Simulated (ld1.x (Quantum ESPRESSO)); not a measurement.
# Pseudopotential generation for lithium: TM, PBE

Task: generate the file, and judge it by its errors in other configurations, its logarithmic derivatives, its ghosts and its cutoff.

Method: ld1.x (Quantum ESPRESSO) 7.5, PBE, scalar-relativistic.

**1. The atom and the settings**

The settings as typed:

| Quantity | Value |
| --- | --- |
| element | lithium (Li, Z = 3) |
| type | norm-conserving Troullier–Martins (Kleinman–Bylander form) |
| frozen core | none |
| valence charge | 3 |
| reference configuration | 1s2 2s0.5 2p0 (charge +0.5) |
| partial waves | 1s (bound): rc 0.70 bohr; 2p (bound, empty): rc 4.20 bohr |
| occupied shells without a wave | 2s |
| local potential | all-electron potential smoothed inside 1.90 bohr (lloc = -2) |
| core correction | not asked for |

An earlier all-electron run gives the scale for the radii.

All-electron outer shells of the reference configuration (PBE, scalar-relativistic, ld1.x):

```tsv
shell	level (eV)	outermost node (bohr)	outermost maximum (bohr)
1s	-55.76	–	0.36
2s	-5.34	0.83	2.90
2p	-3.34	–	3.24
```

**2. The generation run**

Li.in reads:

```
 &input
   title='Li', zed=3., rel=1, dft='PBE', iswitch=3,
   config='[He] 2s0.5 2p0',
   nld=2, rlderiv=4.55, eminld=-6.0, emaxld=5.0, deld=0.02
 /
 &inputp
   pseudotype=2, tm=.true., lloc=-2, rcloc=1.90,
   nlcc=.false.,
   file_pseudopw='Li.UPF', file_wfcaegen='ae.wfc', file_wfcncgen='nc.wfc', file_beta='beta', file_chi='chi'
 /
2
1S  1  0   2.00   0.00  0.70  0.70  0.0
2P  2  1   0.00   0.00  4.20  4.20  0.0
 &test
   configts(1)='1s2 2s0.5 2p0'
 /
```

The run is started by

```sh
$ ld1.x < Li.in > Li.out
```

Output in Li.out (without the banner and most projector matrices):

```text
     Program LD1 v.7.5
     --------------------------- All-electron run ----------------------------

     Li
     scalar relativistic calculation

     atomic number is  3.00
     dft =PBE   lsd =0 sic =0 latt =0  beta=0.20 tr2=1.0E-14
     Exchange-correlation= PBE
                           (   1   4   3   4   0   0   0)
     mesh =1017 r(mesh) =  99.62247 a.u. xmin = -7.00 dx = 0.01250
     1 Ry =  13.60569312 eV, c = 137.03599908

     n l     nl                  e(Ry)          e(Ha)          e(eV)
     1 0     1S 1( 2.00)        -4.0982        -2.0491       -55.7587
     2 0     2S 1( 0.50)        -0.3927        -0.1964        -5.3431
     2 1     2P 1( 0.00)        -0.2458        -0.1229        -3.3446

     final scf error:  2.4E-15 reached in  30 iterations

     Etot =     -14.753971 Ry,      -7.376986 Ha,    -200.738003 eV

     Ekin =      14.667884 Ry,       7.333942 Ha,     199.566730 eV
     Encl =     -33.294705 Ry,     -16.647353 Ha,    -452.997544 eV
     Eh   =       7.317676 Ry,       3.658838 Ha,      99.562052 eV
     Exc  =      -3.444826 Ry,      -1.722413 Ha,     -46.869241 eV

     normalization and overlap integrals

     s(1S/1S) =  1.000000  <r> =   0.5811  <r2> =    0.4642  r(max) =   0.3593
     s(2S/2S) =  1.000000  <r> =   3.5378  <r2> =   14.7757  r(max) =   2.8976
     s(2P/2P) =  1.000000  <r> =   4.0654  <r2> =   20.0844  r(max) =   3.2426

     ------------------------ End of All-electron run ------------------------

     --------------------- Generating NC pseudopotential ---------------------

      Generating local potential from pseudized AE potential:
      Matching radius rcloc =   1.9000
      Enforcing V''(0)=0 (lloc=-2)

      Local pseudo, rcloc= 1.918 Estimated cut-off energy=    10.80 Ry

      Wfc   1S  rcut= 0.706  Using Troullier-Martins method

      Wfc   2P  rcut= 4.164  Using Troullier-Martins method

       Warning: n=1, l=0 expected 0 nodes, found 1
       Setting wfc to zero for this iteration
       (This warning will only be printed once per wavefunction)

     ------------------- End of pseudopotential generation -------------------

     [... the all-electron block is printed once more ...]


     Computing logarithmic derivative in   4.57294
     Computing logarithmic derivative in   4.57294
     Computing the partial wave expansion
     R is outside the sphere for l=    0 j= 0.00
     R is outside the sphere for l=    1 j= 0.00

     ---------------------- Testing the pseudopotential ----------------------

     Li
     scalar relativistic calculation

     atomic number is  3.00   valence charge is  3.00
     dft =PBE   lsd =0 sic =0 latt =0  beta=0.20 tr2=1.0E-14
     mesh =1017 r(mesh) =  99.62247 xmin = -7.00 dx = 0.01250

     n l     nl             e AE (Ry)        e PS (Ry)    De AE-PS (Ry)
     1 0     1S   1( 2.00)       -4.09819       -4.09823        0.00004
     2 0     2S   1( 0.50)       -0.39271       -0.44861        0.05590  !
     2 1     2P   1( 0.00)       -0.24582       -0.24582        0.00000

     eps = 1.7E-15  iter = 12

     Etot =     -14.753971 Ry,      -7.376986 Ha,    -200.738003 eV
     Etotps =   -14.815483 Ry,      -7.407741 Ha,    -201.574909 eV

     Ekin =      13.429696 Ry,       6.714848 Ha,     182.720322 eV
     Encl =     -18.393019 Ry,      -9.196509 Ha,    -250.249767 eV
     Ehrt =       7.346898 Ry,       3.673449 Ha,      99.959636 eV
     Ecxc =      -3.410732 Ry,      -1.705366 Ha,     -46.405374 eV
     Epseu=     -13.788326 Ry,      -6.894163 Ha,    -187.599727 eV

     ---------------------- End of pseudopotential test ----------------------
```

Run time: 1.8 s. Hardware: 1 thread, shared host. (Generation and the later configuration tests together.)

All-electron and pseudo partial waves u(r) = r·R(r), from the program's wave files:

```csv
r (bohr),2p AE,2p PS,1s AE,1s PS
0.210,0.0212,0.0086,1.0506,1.0276
0.420,0.0657,0.0336,1.1656,1.2009
0.630,0.1182,0.0729,0.9979,0.9981
0.840,0.1721,0.1232,0.7756,0.7756
1.050,0.2240,0.1805,0.5746,0.5746
1.260,0.2721,0.2402,0.4141,0.4141
1.470,0.3154,0.2979,0.2930,0.2930
1.680,0.3531,0.3500,0.2045,0.2045
1.890,0.3852,0.3941,0.1411,0.1411
2.100,0.4130,0.4288,0.0968,0.0968
2.310,0.4371,0.4544,0.0662,0.0662
2.520,0.4563,0.4716,0.0451,0.0451
2.730,0.4705,0.4819,0.0307,0.0307
2.940,0.4796,0.4868,0.0208,0.0208
3.150,0.4837,0.4876,0.0141,0.0141
3.360,0.4835,0.4850,0.0095,0.0095
3.570,0.4793,0.4798,0.0064,0.0064
3.780,0.4718,0.4719,0.0043,0.0043
3.990,0.4617,0.4617,0.0029,0.0029
4.200,0.4493,0.4493,0.0019,0.0019
4.410,0.4353,0.4353,0.0013,0.0013
4.620,0.4200,0.4200,0.0009,0.0009
4.830,0.4038,0.4038,0.0006,0.0006
5.040,0.3870,0.3870,0.0004,0.0004
5.250,0.3697,0.3697,0.0003,0.0003
5.460,0.3522,0.3522,0.0002,0.0002
```

**3. Testing the new file in other configurations**

Li.test.in reads:

```
 &input
   title='Li', zed=3., rel=1, dft='PBE', iswitch=2,
   config='[He] 2s0.5 2p0'
 /
 &test
   file_pseudo='Li.UPF', nconf=5,
   configts(1)='1s2 2s0.5 2p0',
   configts(2)='1s2 2s1 2p0',
   configts(3)='1s2 2s0 2p0',
   configts(4)='1s2 2s0 2p1',
   configts(5)='1s1 2s1 2p0'
 /
```

The run is started by

```sh
$ ld1.x < Li.test.in > Li.test.out
```

Li.test.out, the pseudopotential blocks, each with the warnings that came before it:

```text
     Warning: n=1, l=0 expected 0 nodes, found 1
     ---------------------- Testing the pseudopotential ----------------------

     Li
     scalar relativistic calculation

     atomic number is  3.00   valence charge is  3.00
     dft =PBE   lsd =0 sic =0 latt =0  beta=0.20 tr2=1.0E-14
     mesh =1017 r(mesh) =  99.62247 xmin = -7.00 dx = 0.01250

     n l     nl             e AE (Ry)        e PS (Ry)    De AE-PS (Ry)
     1 0     1S   1( 2.00)       -4.09819       -4.09823        0.00004
     2 0     2S   1( 0.50)       -0.39271       -0.44861        0.05590  !
     2 1     2P   1( 0.00)       -0.24582       -0.24582        0.00000

     eps = 1.7E-15  iter = 12

     Etot =     -14.753971 Ry,      -7.376985 Ha,    -200.738001 eV
     Etotps =   -14.815483 Ry,      -7.407741 Ha,    -201.574909 eV

     Ekin =      13.429696 Ry,       6.714848 Ha,     182.720323 eV
     Encl =     -18.393019 Ry,      -9.196509 Ha,    -250.249767 eV
     Ehrt =       7.346898 Ry,       3.673449 Ha,      99.959636 eV
     Ecxc =      -3.410732 Ry,      -1.705366 Ha,     -46.405374 eV
     Epseu=     -13.788326 Ry,      -6.894163 Ha,    -187.599727 eV

     ---------------------- End of pseudopotential test ----------------------

     ---------------------- Testing the pseudopotential ----------------------

     Li
     scalar relativistic calculation

     atomic number is  3.00   valence charge is  3.00
     dft =PBE   lsd =0 sic =0 latt =0  beta=0.20 tr2=1.0E-14
     mesh =1017 r(mesh) =  99.62247 xmin = -7.00 dx = 0.01250

     n l     nl             e AE (Ry)        e PS (Ry)    De AE-PS (Ry)
     1 0     1S   1( 2.00)       -3.81124       -3.77477       -0.03647  !
     2 0     2S   1( 1.00)       -0.21125       -0.24443        0.03317  !
     2 1     2P   1( 0.00)       -0.08011       -0.07461       -0.00550  !

     eps = 5.0E-15  iter = 12

     Etot =     -14.904546 Ry,      -7.452273 Ha,    -202.786677 eV
     Etotps =   -14.988044 Ry,      -7.494022 Ha,    -203.922723 eV
     dEtot_ae =      -0.150575 Ry
     dEtot_ps =      -0.172561 Ry,   Delta E=       0.021986 Ry

     Ekin =      13.635629 Ry,       6.817814 Ha,     185.522184 eV
     Encl =     -19.381832 Ry,      -9.690916 Ha,    -263.703257 eV
     Ehrt =       8.188389 Ry,       4.094194 Ha,     111.408703 eV
     Ecxc =      -3.557217 Ry,      -1.778609 Ha,     -48.398407 eV
     Epseu=     -13.873012 Ry,      -6.936506 Ha,    -188.751946 eV

     ---------------------- End of pseudopotential test ----------------------

     ---------------------- Testing the pseudopotential ----------------------

     Li
     scalar relativistic calculation

     atomic number is  3.00   valence charge is  3.00
     dft =PBE   lsd =0 sic =0 latt =0  beta=0.20 tr2=1.0E-14
     mesh =1017 r(mesh) =  99.62247 xmin = -7.00 dx = 0.01250

     n l     nl             e AE (Ry)        e PS (Ry)    De AE-PS (Ry)
     1 0     1S   1( 2.00)       -4.44039       -4.48950        0.04911  !
     2 0     2S   1( 0.00)       -0.49921       -0.59940        0.10018  !
     2 1     2P   1( 0.00)       -0.34903       -0.35956        0.01052  !

     eps = 8.9E-15  iter =  6

     Etot =     -14.515244 Ry,      -7.257622 Ha,    -197.489959 eV
     Etotps =   -14.540196 Ry,      -7.270098 Ha,    -197.829443 eV
     dEtot_ae =       0.238727 Ry
     dEtot_ps =       0.275287 Ry,   Delta E=      -0.036560 Ry

     Ekin =      13.078509 Ry,       6.539255 Ha,     177.942180 eV
     Encl =     -17.180019 Ry,      -8.590009 Ha,    -233.746063 eV
     Ehrt =       6.474844 Ry,       3.237422 Ha,      88.094744 eV
     Ecxc =      -3.263536 Ry,      -1.631768 Ha,     -44.402671 eV
     Epseu=     -13.649994 Ry,      -6.824997 Ha,    -185.717634 eV

     ---------------------- End of pseudopotential test ----------------------

     ---------------------- Testing the pseudopotential ----------------------

     Li
     scalar relativistic calculation

     atomic number is  3.00   valence charge is  3.00
     dft =PBE   lsd =0 sic =0 latt =0  beta=0.20 tr2=1.0E-14
     mesh =1017 r(mesh) =  99.62247 xmin = -7.00 dx = 0.01250

     n l     nl             e AE (Ry)        e PS (Ry)    De AE-PS (Ry)
     1 0     1S   1( 2.00)       -3.92186       -3.96952        0.04766  !
     2 0     2S   1( 0.00)       -0.24600       -0.30758        0.06158  !
     2 1     2P   1( 1.00)       -0.11492       -0.12669        0.01176  !

     eps = 7.1E-15  iter = 14

     Etot =     -14.773194 Ry,      -7.386597 Ha,    -200.999544 eV
     Etotps =   -14.812467 Ry,      -7.406234 Ha,    -201.533885 eV
     dEtot_ae =      -0.019223 Ry
     dEtot_ps =       0.003015 Ry,   Delta E=      -0.022238 Ry

     Ekin =      13.326280 Ry,       6.663140 Ha,     181.313278 eV
     Encl =     -18.791781 Ry,      -9.395891 Ha,    -255.675211 eV
     Ehrt =       7.712672 Ry,       3.856336 Ha,     104.936254 eV
     Ecxc =      -3.451366 Ry,      -1.725683 Ha,     -46.958228 eV
     Epseu=     -13.608272 Ry,      -6.804136 Ha,    -185.149977 eV

     ---------------------- End of pseudopotential test ----------------------

     ---------------------- Testing the pseudopotential ----------------------

     Li
     scalar relativistic calculation

     atomic number is  3.00   valence charge is  3.00
     dft =PBE   lsd =0 sic =0 latt =0  beta=0.20 tr2=1.0E-14
     mesh =1017 r(mesh) =  99.62247 xmin = -7.00 dx = 0.01250

     n l     nl             e AE (Ry)        e PS (Ry)    De AE-PS (Ry)
     1 0     1S   1( 1.00)       -6.31951       -6.21185       -0.10766  !
     2 0     2S   1( 1.00)       -0.91143       -1.04013        0.12870  !
     2 1     2P   1( 0.00)       -0.74328       -0.67526       -0.06802  !

     eps = 2.2E-17  iter = 12

     Etot =      -9.876674 Ry,      -4.938337 Ha,    -134.378989 eV
     Etotps =   -10.036437 Ry,      -5.018218 Ha,    -136.552681 eV
     dEtot_ae =       4.877297 Ry
     dEtot_ps =       4.779046 Ry,   Delta E=       0.098252 Ry

     Ekin =       9.392496 Ry,       4.696248 Ha,     127.791420 eV
     Encl =     -12.225876 Ry,      -6.112938 Ha,    -166.341518 eV
     Ehrt =       3.314896 Ry,       1.657448 Ha,      45.101456 eV
     Ecxc =      -1.940715 Ry,      -0.970358 Ha,     -26.404777 eV
     Epseu=      -8.577238 Ry,      -4.288619 Ha,    -116.699262 eV

     ---------------------- End of pseudopotential test ----------------------
```

Energies count from the reference configuration 1s2 2s0.5 2p0; the error is all-electron less pseudo.

```csv
valence configuration,charge,ΔE all-electron (eV),error AE − PS (meV)
1s2 2s1 2p0,0,-2.049,+299
1s2 2s0 2p0,+1,3.248,-497
1s2 2s0 2p1,0,-0.262,-303
1s1 2s1 2p0,+1,66.359,+1337
```

**4. Scattering by logarithmic derivatives**

Taken from the files of the generation run. The phase is arctan(r·u′/u) with u = r·R, unwrapped, with energies in Ry. A pole is an energy at which the radial function vanishes at the test radius. The pseudo phase is shifted by a multiple of π to meet the all-electron one at the reference energy. Levels narrower than the energy grid can be missing from the poles. The last column is the largest difference on the grid between −1 and +1 Ry.

| channel | radius (bohr) | reference (Ry) | poles AE | poles PS | window around the reference with phases within 0.05 rad (Ry) | largest difference near zero (rad) |
| --- | --- | --- | --- | --- | --- | --- |
| s | 4.57 | -4.10 | -0.16, 1.72, 4.73 | -0.28, 1.49, 4.50 | below -0.7 | 0.975 |
| p | 4.57 | -0.25 | 0.01, 1.57, 4.18 | 0.02, 1.81 | below 0.4 | 0.437 |

Phases (rad) along the scan:

```csv
E (Ry),s AE,s PS,p AE,p PS
-6.00,1.478,1.478,1.479,1.479
-5.48,1.474,1.474,1.475,1.475
-4.96,1.468,1.468,1.470,1.470
-4.44,1.462,1.462,1.463,1.463
-3.92,1.454,1.454,1.456,1.456
-3.40,1.444,1.444,1.447,1.447
-2.88,1.431,1.431,1.435,1.435
-2.36,1.414,1.414,1.418,1.418
-1.84,1.386,1.386,1.394,1.394
-1.32,1.336,1.335,1.352,1.353
-0.80,1.175,1.160,1.250,1.250
-0.28,-1.398,-1.567,-0.274,-0.274
0.24,-1.848,-2.051,-1.766,-1.755
0.76,-3.815,-4.336,-3.788,-3.351
1.28,-4.597,-4.662,-4.626,-4.569
1.80,-4.727,-4.774,-4.766,-4.710
2.32,-4.830,-4.918,-4.940,-4.795
2.84,-5.135,-6.255,-7.025,-4.925
3.36,-7.477,-7.660,-7.721,-5.758
3.88,-7.750,-7.788,-7.820,-7.570
4.40,-7.824,-7.845,-7.877,-7.744
4.92,-7.870,-7.889,-7.938,-7.807
```

**5. Cutoff and ghost test in a Bessel basis**

A separate test, outside the generator: the pseudo-atom's Hamiltonian at the reference potential is diagonalised in spherical Bessel functions j_l(qr) that vanish at 20 bohr, with q² up to the cutoff.

All-electron valence levels (Ry): 1s -4.0982, 2s -0.3927, 2p -0.2458. The lowest levels of each channel (Ry) by cutoff; the last column sums, over occupied levels, occupation times the distance from the level at 400 Ry. A positive value at high cutoff is not a bound level.

```csv
cutoff (Ry),s #1,s #2,p #1,d #1,f #1,Σ f·Δε (mRy)
8,-2.1673,-0.2800,-0.2458,-0.0468,0.0265,3945.9
15,-2.5415,-0.3173,-0.2458,-0.0468,0.0265,3179.0
25,-2.9490,-0.3592,-0.2458,-0.0468,0.0265,2343.1
40,-3.4424,-0.4001,-0.2458,-0.0468,0.0265,1335.7
55,-3.7318,-0.4224,-0.2458,-0.0468,0.0265,745.9
90,-4.0152,-0.4429,-0.2458,-0.0468,0.0265,168.8
120,-4.0784,-0.4473,-0.2458,-0.0468,0.0265,40.2
160,-4.0955,-0.4484,-0.2458,-0.0468,0.0265,5.5
180,-4.0963,-0.4485,-0.2458,-0.0468,0.0265,3.9
260,-4.0969,-0.4485,-0.2458,-0.0468,0.0265,2.5
400,-4.0982,-0.4486,-0.2458,-0.0468,0.0265,0.0
```

The sum stays within 10 mRy from 160 Ry and within 1 mRy only somewhere over 300 Ry. The sum leaves out empty levels, which can need more. Ghost test: no level below the all-electron spectrum of its channel (s, p, d, f tested).

**6. Summary of results**

```
                                                quantity                       value
               cutoffs for 10 and 1 mRy, occupied levels      160 Ry and over 300 Ry
                                            bound ghosts                  none found
                       largest miss of a reference level                761 meV (2s)
                            largest test error (AE − PS)  +1337 meV, for 1s1 2s1 2p0
largest phase difference near zero energy, channels read                   0.975 rad
```

**Reading.** Already in the reference configuration the 2s level is off by 761 meV; it has no partial wave or projector of its own. The worst unpolarised test, 1s1 2s1 2p0, is off by 1337 meV on 66.4 eV; by total energies transferability rates as poor. That test lies far up in energy; among those under 40 eV, nearer to bonding, the largest error is 497 meV. It counts as very hard, with 160 Ry needed at the looser tolerance. The tighter tolerance needs over 300 Ry, and converged work needs a cutoff nearer that. The slowest occupied level is 1s: taken alone it needs 300 Ry to come within 1 mRy, against 140 Ry for 2s. The Bessel-basis test finds no level below the valence levels. Near zero energy the largest phase difference among the channels read is 0.97 rad, in the s channel.
